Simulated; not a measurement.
# Te3MoPt: from a guess to a relaxed structure, part 2 of 3

The task: take a trial cell of Te3MoPt to zero force and stress.

DFT PBE, scalar-relativistic, plane waves, PAW. Earlier steps stand in the parts before.

### 5 Relaxation on the finer mesh

The end of the coarse run is made exact in the group found at a tolerance of 0.06 Å and reduced to its primitive cell.

The input, input.yaml:

```yaml
crystal:
  lattice:
    - [5.1940141696, 0.0, 0.0]
    - [0.0, 5.1940141696, 0.0]
    - [0.0, 0.0, 5.1940141696]
  atoms:
    - { symbol: Te, position: [0.0, 0.5, 0.5], spin: -0.19 }
    - { symbol: Te, position: [0.5, 0.0, 0.5], spin: -0.19 }
    - { symbol: Te, position: [0.5, 0.5, 0.0], spin: -0.19 }
    - { symbol: Mo, position: [0.0, 0.0, 0.0], spin: 4.08 }
    - { symbol: Pt, position: [0.5, 0.5, 0.5] }
basis:
  ecutwfc: 420
kpoints:
  mp_grid: { grid: [8, 8, 8] }
hamiltonian:
  xc: pbe
scf:
  occupations: { method: gaussian, width: 0.1 }
output:
  forces: true
  stress: true
  eigenvalues: true
  populations: true
  write_density: true
  write_potential: true
  elf: true
  volumetric_format: npy
magnetization:
  spin_polarized: true
relax:
  adjacent_minimum: "off"
  f_tol: 0.01
  max_steps: 80
  cell: { stress_tol: 0.05 }
```

Launch:

```sh
$ dft run input.yaml --threads 1 --pin off --max-ram 2560MiB --backend cpu --events-out ev --progress --plain --runs-dir out
```

The log of the run:

```text
Warning: RAYON_NUM_THREADS=1 ignored (pool sized by the plan → 1); use --threads N
Engine: dft, x86_64-unknown-linux-gnu
Pseudopotentials: kind: paw
Pseudopotential: Te, paw, valence charge 16, recommended cutoff 420 eV (normal), Te.paw
Pseudopotential: Mo, paw, valence charge 14, recommended cutoff 420 eV (normal), Mo.paw
Pseudopotential: Pt, paw, valence charge 18, recommended cutoff 420 eV (normal), Pt.paw
Functional definition: PBE
  parameter kappa = 0.804
  parameter beta = 0.06672455060314922
  exchange = pbe_x(kappa = kappa, mu = beta*pi^2/3)
  correlation = pbe_c(beta = beta)
Crystal: 5 atoms, lattice volume = 140.123 Å³
Basis set: ecut = 420 eV, 2777 PW (Γ), exchange–correlation on 72×72×72 points (8 copies of the dense FFT grid, shifted against one another)
Bands: 51, of which v1, the nominal top of the filled ones, is band 40 counted from 1 (39 counted from 0)
Symmetry: 48 space group operations
Space group: Pm-3m (ITA 221), of the structure as read, at distance tolerance 5.2e-5 Å
Magnetic group: BNS 221.92 (UNI 1594), of the structure as read, at distance tolerance 5.2e-5 Å
k-points: 35 of 512
Non-local potential: Te, projectors of the file, l = 0: 2, l = 1: 2, l = 2: 2, l = 3: 2
Non-local potential: Mo, projectors of the file, l = 0: 3, l = 1: 2, l = 2: 2, l = 3: 1
Non-local potential: Pt, projectors of the file, l = 0: 3, l = 1: 2, l = 2: 2, l = 3: 1
PAW form: soft (Blöchl's): semilocal exchange-correlation on the pseudo side does not see the compensation charge
PAW one-centre angular grid: Te, 590 points (default); XC on 64 Gauss nodes
PAW one-centre angular grid: Mo, 590 points (default); XC on 64 Gauss nodes
PAW one-centre angular grid: Pt, 590 points (default); XC on 64 Gauss nodes
Initial density: superposition of atomic densities (chi_scale 0.1, normalization cell)
Starting moments: Σ|m| = 4.65 μB on 4 of 5 sites
Initial wavefunctions: pseudopotential atomic-orbital guess
Functional: x = pbe(κ = 0.804, μ = 0.2195149727645171), c = pbe(β = 0.06672455060314922)
iter 1 solved again at ethr=2.25e-3 eV; its pass at ethr=3.10e-3 eV (dr2=1.80e0 eV) is discarded
SCF iter   1: F=—  HF=-38414.057997 eV  |F-HF|=—  |Δ(HF+E_count)|=         —  Δρ=1.75e-2 (↑1.75e-2 ↓1.42e-2)  dr2=1.82e0  dr2_m=2.14e-2  M=3.237 μB ∫|m|=4.550 μB  β_m=0.30  ethr=2.25e-3  ⟨swp⟩=1.1  Hψ=18728  notcnv=0
Mixer restart at iter 1: flushing history
preconditioner: auto → Kerker (q_TF=auto, 2.485 Å⁻¹)  [metal: Δε(μ)=0.005 eV  Ē_g=7.898 eV  σ=0.100 eV  W_gap=0.03  n_scr=32 (ndim 8)  ℏωp=18.3 eV  f_vac=0.000  D(μ)=5.59/eV (n_scr^D=32)]
spin=Collinear: Kerker preconditioning applied to the charge; magnetization (m = ρ↑ − ρ↓) channel mixes plain (no charge-response kernel on spin).
SCF iter   2: F=—  HF=-38414.017400 eV  |F-HF|=—  |Δ(HF+E_count)|=   4.06e-2  Δρ=1.16e-2 (↑1.16e-2 ↓9.76e-3)  dr2=9.86e-1  dr2_m=1.02e-2  M=3.169 μB ∫|m|=4.603 μB  β_m=0.59  ethr=2.25e-3  ⟨swp⟩=2.0  Hψ=4145  notcnv=0
SCF iter   3: F=—  HF=-38413.927504 eV  |F-HF|=—  |Δ(HF+E_count)|=   8.99e-2  Δρ=3.50e-3 (↑3.35e-3 ↓3.50e-3)  dr2=9.13e-2  dr2_m=3.88e-3  M=3.059 μB ∫|m|=4.783 μB  β_m=0.73  ethr=1.23e-3  ⟨swp⟩=3.0  Hψ=5627  notcnv=0  defer=111
SCF iter   4: F=—  HF=-38413.938152 eV  |F-HF|=—  |Δ(HF+E_count)|=         —  Δρ=3.65e-3 (↑3.65e-3 ↓1.34e-3)  dr2=2.04e-2  dr2_m=6.23e-3  M=3.085 μB ∫|m|=5.016 μB  β_m=0.73  ethr=1.14e-4  ⟨swp⟩=1.9  Hψ=4197  notcnv=0  defer=160
Mixer restart at iter 4: flushing history
SCF iter   5: F=—  HF=-38413.960409 eV  |F-HF|=—  |Δ(HF+E_count)|=   2.23e-2  Δρ=1.56e-3 (↑1.56e-3 ↓4.71e-4)  dr2=8.16e-3  dr2_m=7.78e-4  M=3.089 μB ∫|m|=5.054 μB  β_m=0.87  ethr=2.55e-5  ⟨swp⟩=2.0  Hψ=5998  notcnv=0  defer=218
SCF iter   6: F=—  HF=-38413.961557 eV  |F-HF|=—  |Δ(HF+E_count)|=   1.15e-3  Δρ=4.73e-4 (↑4.73e-4 ↓2.47e-4)  dr2=5.12e-4  dr2_m=8.20e-5  M=3.080 μB ∫|m|=5.079 μB  β_m=0.93  ethr=1.02e-5  ⟨swp⟩=2.0  Hψ=5569  notcnv=0  defer=239
SCF iter   7: F=—  HF=-38413.962296 eV  |F-HF|=—  |Δ(HF+E_count)|=   7.39e-4  Δρ=2.22e-4 (↑2.22e-4 ↓1.54e-4)  dr2=3.05e-4  dr2_m=9.49e-6  M=3.071 μB ∫|m|=5.080 μB  β_m=0.82  ethr=6.39e-7  ⟨swp⟩=2.2  Hψ=6292  notcnv=0  defer=239
SCF iter   8: F=—  HF=-38413.962360 eV  |F-HF|=—  |Δ(HF+E_count)|=   6.37e-5  Δρ=6.62e-5 (↑4.27e-5 ↓6.62e-5)  dr2=1.88e-5  dr2_m=2.34e-6  M=3.072 μB ∫|m|=5.081 μB  β_m=0.91  ethr=3.81e-7  ⟨swp⟩=2.0  Hψ=4227  notcnv=0  defer=239
SCF iter   9: F=—  HF=-38413.962349 eV  |F-HF|=—  |Δ(HF+E_count)|=   1.05e-5  Δρ=1.30e-5 (↑1.29e-5 ↓1.30e-5)  dr2=1.78e-6  dr2_m=2.59e-8  M=3.071 μB ∫|m|=5.086 μB  β_m=0.96  ethr=2.35e-8  ⟨swp⟩=2.0  Hψ=4627  notcnv=0  defer=239
SCF iter  10: F=—  HF=-38413.962349 eV  |F-HF|=—  |Δ(HF+E_count)|=   3.81e-7  Δρ=8.22e-6 (↑8.22e-6 ↓7.04e-6)  dr2=4.30e-7  dr2_m=9.64e-9  M=3.071 μB ∫|m|=5.086 μB  β_m=0.91  ethr=2.22e-9  ⟨swp⟩=2.5  Hψ=5667  notcnv=0  defer=239
SCF iter  11: F=—  HF=-38413.962350 eV  |F-HF|=—  |Δ(HF+E_count)|=   5.63e-8  Δρ=2.69e-6 (↑2.69e-6 ↓2.66e-6)  dr2=5.89e-8  dr2_m=1.40e-9  M=3.071 μB ∫|m|=5.086 μB  β_m=0.96  ethr=5.37e-10  ⟨swp⟩=2.6  Hψ=4988  notcnv=0  defer=239
SCF iter  12: F=-38413.962350 eV  HF=-38413.962350 eV  |F-HF|=3.25e-9  |Δ(HF+E_count)|=   5.13e-9  Δρ=6.97e-7 (↑6.71e-7 ↓6.97e-7)  dr2=5.64e-9  dr2_m=2.78e-11  M=3.071 μB ∫|m|=5.086 μB  ethr=7.36e-11  ⟨swp⟩=12.9  Hψ=24358  notcnv=0
SCF 1 converged in 12 iterations: F = -38413.962350 eV  dr2 = 5.64e-9
relax step   1: F+E_penalty+E_count = -38413.96234955 eV  Δ(F+E_penalty+E_count) = +0.000e0 eV  max|allowed force component| = 6.590e-29 eV/Å  Δτ_max = 0.0000 Å  P = +4.032 GPa  Ω = 140.123 Å³  (12 SCF iters, dr2 threshold 1.00e-7 eV, accepted)
[... 19 lines left out ...]
relax step   2: F+E_penalty+E_count = -38414.03826841 eV  Δ(F+E_penalty+E_count) = -7.592e-2 eV  max|allowed force component| = 3.660e-29 eV/Å  Δτ_max = 0.0000 Å  P = -1.664 GPa  Ω = 153.653 Å³  energy of the carried Pulay correction = -2.622e-3 eV  (10 SCF iters, dr2 threshold 5.00e-7 eV, accepted)
[... 15 lines left out ...]
relax step   3: F+E_penalty+E_count = -38414.06420013 eV  Δ(F+E_penalty+E_count) = -2.593e-2 eV  max|allowed force component| = 3.416e-29 eV/Å  Δτ_max = 0.0000 Å  P = -0.206 GPa  Ω = 149.437 Å³  energy of the carried Pulay correction = -1.831e-3 eV  (9 SCF iters, dr2 threshold 5.00e-7 eV, accepted)
[... 13 lines left out ...]
relax step   4: F+E_penalty+E_count = -38414.06464647 eV  Δ(F+E_penalty+E_count) = -4.463e-4 eV  max|allowed force component| = 2.711e-29 eV/Å  Δτ_max = 0.0000 Å  P = -0.009 GPa  Ω = 148.919 Å³  energy of the carried Pulay correction = -1.732e-3 eV  (8 SCF iters, dr2 threshold 1.06e-7 eV, accepted)
[... 16 lines left out ...]
relax step   5: F+E_penalty+E_count = -38414.06621774 eV  Δ(F+E_penalty+E_count) = -1.571e-3 eV  max|allowed force component| = 2.409e-29 eV/Å  Δτ_max = 0.0000 Å  P = -0.014 GPa  Ω = 148.919 Å³  stress off target by 1.45e-2 GPa  SCF on the basis re-selected at this cell (its energy is not comparable with the rows above)  (11 SCF iters)
basis re-selected at this cell: Δ(F+E_penalty+E_count) = -1.571e-3 eV, ΔP = -0.006 GPa vs the last step (what re-selecting the basis moved, of the pressure what is left beyond the Pulay correction that the steps carried, after the strain that the cell walked since its last selection, with what the two solves' SCF thresholds leave and, on support functions, any second-order correction that the steps lacked; it is no measure of the basis error at this ecutwfc). This SCF's stress stands 1.45e-2 GPa from its target on what of the cell is left free (relax.cell.stress_tol is 5.00e-2 GPa) and its largest allowed force component is 2.41e-29 eV/Å (relax.f_tol is 1.00e-2 eV/Å): within both
SCF converged after 11 iterations
Magnetization: 3.0828 μB (41.5414 up, 38.4586 down)
Absolute magnetization: 5.3650 μB (∫|ρ↑−ρ↓|, with the PAW one-centre terms)
Spin contamination: 0.9344 ħ² per cell (⟨S²⟩ above its minimum at these occupations)
Per-site moments (μB) at R_I (Å): [(-0.1891459017870908, 1.0932272527455722), (-0.18914590178709098, 1.0932272527455722), (-0.18914590178709084, 1.0932272527455722), (3.9046444345700833, 1.5460568075886676), (-0.0764026995272072, 1.0932272527455722)]
Free energy (F): -38414.066218 eV
Harris-Foulkes:  -38414.066218 eV  (|F-HF|=7.28e-12)
Internal energy: -38414.040306 eV  (E = F + TS)
E sigma→0 (E₀):  -38414.053262 eV
Entropy (-TS):   -0.025911 eV (-5.182 meV/atom)
Fermi energy:    10.120003 eV
--- Per-component energies (eV) ---
  E_band       = -1288.707903
  E_kinetic    = 1619.076417
  E_local      = -8039.809058  (includes V_loc(G=0)·N_el)
  E_nonlocal   = -581.195691
  E_hartree    = 4064.009080
  E_xc         = -813.565412
  E_vxc        = -837.912393  (∫ρ·V_xc dr)
  E_paw        = -26645.626166  (= ΣΔE_a)
  E_vpaw       = -1576.885003  (= ΣTr[D̂ρ^β])
  E_aug_tail   = -0.000375  (compensation charges beyond the density's cutoff)
  E_ewald      = -8016.929101
  E_smearing   = -0.025911  (= −TS)
  E_closure    = -0.000000  (closes the sum)
  Σ components = -38414.066218   (vs F -38414.066218, Δ=0.00e0)
--- Forces (eV/Å), atoms counted from 1 ---
  atom   1  Te     0.00000000    -0.00000000    -0.00000000
  atom   2  Te     0.00000000    -0.00000000     0.00000000
  atom   3  Te     0.00000000     0.00000000    -0.00000000
  atom   4  Mo     0.00000000    -0.00000000     0.00000000
  atom   5  Pt     0.00000000    -0.00000000    -0.00000000
  max |Σ_I F_I| component: 4.79e-29 eV/Å
--- Stress (GPa, compression-positive) ---
       -0.014464       0.000000      -0.000000
        0.000000      -0.014464       0.000000
       -0.000000       0.000000      -0.014464
  P = ⅓ Tr σ = -0.0145 GPa (-0.145 kbar)
--- Band table (eV; the first three rows and the last of 70) ---
  k-point 0 ↑: bands = ["-88.2656", "-51.8091", "-42.5593", "-42.5593", "-42.5593", "-26.9180", "-26.9121", "-26.9121", "-26.8722", "-26.8722", "-26.8722", "-26.8576", "-26.8576", "-26.8576", "-26.7745", "-26.7745", "-26.7718", "-26.7718", "-26.7718", "-26.7679", "-26.0011", "-26.0011", "-26.0011", "-2.4626", "-0.5510", "-0.5510", "5.8897", "5.8897", "5.8897", "6.7070", "6.7070", "6.7070", "7.7853", "7.7853", "8.8767", "8.8767", "8.8767", "8.8816", "8.8910", "8.8910", "9.3007", "9.3007", "9.3007", "9.9553", "9.9553", "9.9553", "11.9724", "15.7173", "15.7173", "16.8659", "16.8659"]
[... 3 lines left out ...]
--- Relaxed structure (4 steps of the walk, 4 accepted, 1 SCFs on fresh bases) ---
  F+E_penalty+E_count = -38414.06621774 eV   max|allowed force component| = 2.409e-29 eV/Å   (the final SCF, on the basis selected at the relaxed cell)
  cell:  # Å, volume = 148.9188 Å³
    - [5.300495770887623, -2.728400754548584e-34, 2.728400754548584e-34]
    - [2.407412430484045e-34, 5.300495770887623, -2.5679065925163143e-34]
    - [-2.407412430484045e-34, -2.5679065925163143e-34, 5.300495770887623]
  atoms:
    - { symbol: Te, position: [-1.6067912318234307e-35, 0.5, 0.5] }
    - { symbol: Te, position: [0.5, -1.6222411475145183e-36, 0.5] }
    - { symbol: Te, position: [0.5, 0.5, -1.8539898828699497e-36] }
    - { symbol: Mo, position: [4.573175044419079e-35, 3.205857505791547e-36, 1.622241147513668e-36] }
    - { symbol: Pt, position: [0.5, 0.5, 0.5] }
--- Löwdin populations: 5 sites ---
  site symbol       q [e]    m [muB]
     0     Te     16.0878    -0.3933
     1     Te     16.0878    -0.3933
     2     Te     16.0878    -0.3933
     3     Mo     13.5509     4.2756
     4     Pt     17.8555    -0.0580
  spilling = 0.004127 (of n_electrons = 80.000000)
```

It took 2.9 min on 1 thread of Intel Xeon Platinum 8223CL at 3.00GHz (Skylake/Cascade Lake), shared host; peak memory 0.75 GiB.

Step by step:

```
step  energy from step 1 (eV/cell)  largest force component (eV/Å)  pressure (GPa)  volume (Å³)
   1                        0.0000                          0.0000            4.03       140.12
   2                       -0.0759                          0.0000           -1.66       153.65
   3                       -0.1018                          0.0000           -0.21       149.44
   4                       -0.1023                          0.0000           -0.01       148.92
   5                       -0.1039                          0.0000           -0.01       148.92
```

Step 1 is the start. Step 5 repeats the geometry before it on a plane-wave basis chosen anew for that cell, so its energy need not be comparable with the rows above.

|  | before | after | change |
| --- | --- | --- | --- |
| a (Å) | 5.194 | 5.300 | +2.1 % |
| b (Å) | 5.194 | 5.300 | +2.1 % |
| c (Å) | 5.194 | 5.300 | +2.1 % |
| volume (Å³/atom) | 28.02 | 29.78 | +6.3 % |
| shortest distance (Å) | 2.597 | 2.650 | +2.1 % |
| space group (0.01 Å) | Pm-3m | Pm-3m | same |

Forces and stress were held to the start's 48 operations: a distortion of lower symmetry was not tested.

Site by site:

| atom | moment in the atom's sphere (μB) | Löwdin electrons |
| --- | --- | --- |
| Te1 | -0.19 | 16.09 |
| Te2 | -0.19 | 16.09 |
| Te3 | -0.19 | 16.09 |
| Mo4 | 3.90 | 13.55 |
| Pt5 | -0.08 | 17.86 |

The Löwdin counts miss 0.33 of the 80 electrons, which the atomic orbitals do not span, so they are no charges.

Density in a lattice plane of the grid's cell (edges 5.30 and 5.30 Å, at 0.500 of the third edge), which holds Te and Pt.

Values in e/Å³, 12 rows by 12 columns:
```
 0.03  0.04  0.07  0.19  0.57  3.42  7.63  3.42  0.57  0.19  0.07  0.04
 0.08  0.07  0.07  0.13  0.30  0.64  0.95  0.64  0.30  0.13  0.07  0.07
 0.24  0.19  0.13  0.12  0.20  0.38  0.48  0.38  0.20  0.12  0.13  0.19
 0.79  0.57  0.30  0.20  0.34  0.86  1.33  0.86  0.34  0.20  0.30  0.57
 7.84  3.42  0.64  0.38  0.86  4.62  7.44  4.62  0.86  0.38  0.64  3.42
16.31  7.63  0.95  0.48  1.33  7.44 11.45  7.44  1.33  0.48  0.95  7.63
 7.84  3.42  0.64  0.38  0.86  4.62  7.44  4.62  0.86  0.38  0.64  3.42
 0.79  0.57  0.30  0.20  0.34  0.86  1.33  0.86  0.34  0.20  0.30  0.57
 0.24  0.19  0.13  0.12  0.20  0.38  0.48  0.38  0.20  0.12  0.13  0.19
 0.08  0.07  0.07  0.13  0.30  0.64  0.95  0.64  0.30  0.13  0.07  0.07
 0.03  0.04  0.07  0.19  0.57  3.42  7.63  3.42  0.57  0.19  0.07  0.04
 0.03  0.03  0.08  0.24  0.79  7.84 16.31  7.84  0.79  0.24  0.08  0.03
```
Columns run along the first of these edges and rows up along the second, over one cell in 12 and 12 even steps from the bottom left corner. Atoms in the plane (fractional): Te at (1.00, 0.50), Te at (0.50, 1.00), Pt at (0.50, 0.50).

ELF in the same plane.

Values, 12 rows by 12 columns:
```
0.07 0.08 0.22 0.58 0.52 0.27 0.09 0.27 0.52 0.58 0.22 0.08
0.33 0.22 0.12 0.28 0.49 0.47 0.45 0.47 0.49 0.28 0.12 0.22
0.68 0.58 0.28 0.16 0.28 0.38 0.40 0.38 0.28 0.16 0.28 0.58
0.54 0.52 0.49 0.28 0.27 0.33 0.34 0.33 0.27 0.28 0.49 0.52
0.11 0.27 0.47 0.38 0.33 0.60 0.64 0.60 0.33 0.38 0.47 0.27
0.18 0.09 0.45 0.40 0.34 0.64 0.68 0.64 0.34 0.40 0.45 0.09
0.11 0.27 0.47 0.38 0.33 0.60 0.64 0.60 0.33 0.38 0.47 0.27
0.54 0.52 0.49 0.28 0.27 0.33 0.34 0.33 0.27 0.28 0.49 0.52
0.68 0.58 0.28 0.16 0.28 0.38 0.40 0.38 0.28 0.16 0.28 0.58
0.33 0.22 0.12 0.28 0.49 0.47 0.45 0.47 0.49 0.28 0.12 0.22
0.07 0.08 0.22 0.58 0.52 0.27 0.09 0.27 0.52 0.58 0.22 0.08
0.02 0.07 0.33 0.68 0.54 0.11 0.18 0.11 0.54 0.68 0.33 0.07
```
Columns run along the first of these edges and rows up along the second, over one cell in 12 and 12 even steps from the bottom left corner. Atoms in the plane (fractional): Te at (1.00, 0.50), Te at (0.50, 1.00), Pt at (0.50, 0.50).

Both are smooth fields of the valence electrons: close to the nuclei they are not physical.

Spin density (up less down) in a lattice plane of the grid's cell (edges 5.30 and 5.30 Å, at 0.500 of the third edge), which holds Te and Pt.

Values in e/Å³, 12 rows by 12 columns:
```
 0.00  0.00 -0.01 -0.02 -0.04 -0.01 -0.01 -0.01 -0.04 -0.02 -0.01  0.00
-0.01 -0.01  0.00 -0.01 -0.01 -0.01  0.00 -0.01 -0.01 -0.01  0.00 -0.01
-0.03 -0.02 -0.01  0.00  0.00  0.00  0.00  0.00  0.00  0.00 -0.01 -0.02
-0.05 -0.04 -0.01  0.00  0.00  0.00  0.00  0.00  0.00  0.00 -0.01 -0.04
-0.01 -0.01 -0.01  0.00  0.00 -0.03 -0.01 -0.03  0.00  0.00 -0.01 -0.01
-0.01 -0.01  0.00  0.00  0.00 -0.01 -0.03 -0.01  0.00  0.00  0.00 -0.01
-0.01 -0.01 -0.01  0.00  0.00 -0.03 -0.01 -0.03  0.00  0.00 -0.01 -0.01
-0.05 -0.04 -0.01  0.00  0.00  0.00  0.00  0.00  0.00  0.00 -0.01 -0.04
-0.03 -0.02 -0.01  0.00  0.00  0.00  0.00  0.00  0.00  0.00 -0.01 -0.02
-0.01 -0.01  0.00 -0.01 -0.01 -0.01  0.00 -0.01 -0.01 -0.01  0.00 -0.01
 0.00  0.00 -0.01 -0.02 -0.04 -0.01 -0.01 -0.01 -0.04 -0.02 -0.01  0.00
 0.00  0.00 -0.01 -0.03 -0.05 -0.01 -0.01 -0.01 -0.05 -0.03 -0.01  0.00
```
Columns run along the first of these edges and rows up along the second, over one cell in 12 and 12 even steps from the bottom left corner. Atoms in the plane (fractional): Te at (1.00, 0.50), Te at (0.50, 1.00), Pt at (0.50, 0.50).

The highest ELF values outside the cores: 0.71 beside Te, off the lines to its neighbours, 1.4 Å from Te; 0.48 on the Te–Pt line, 1.2 Å from Te.

[end of part 2 of 3]
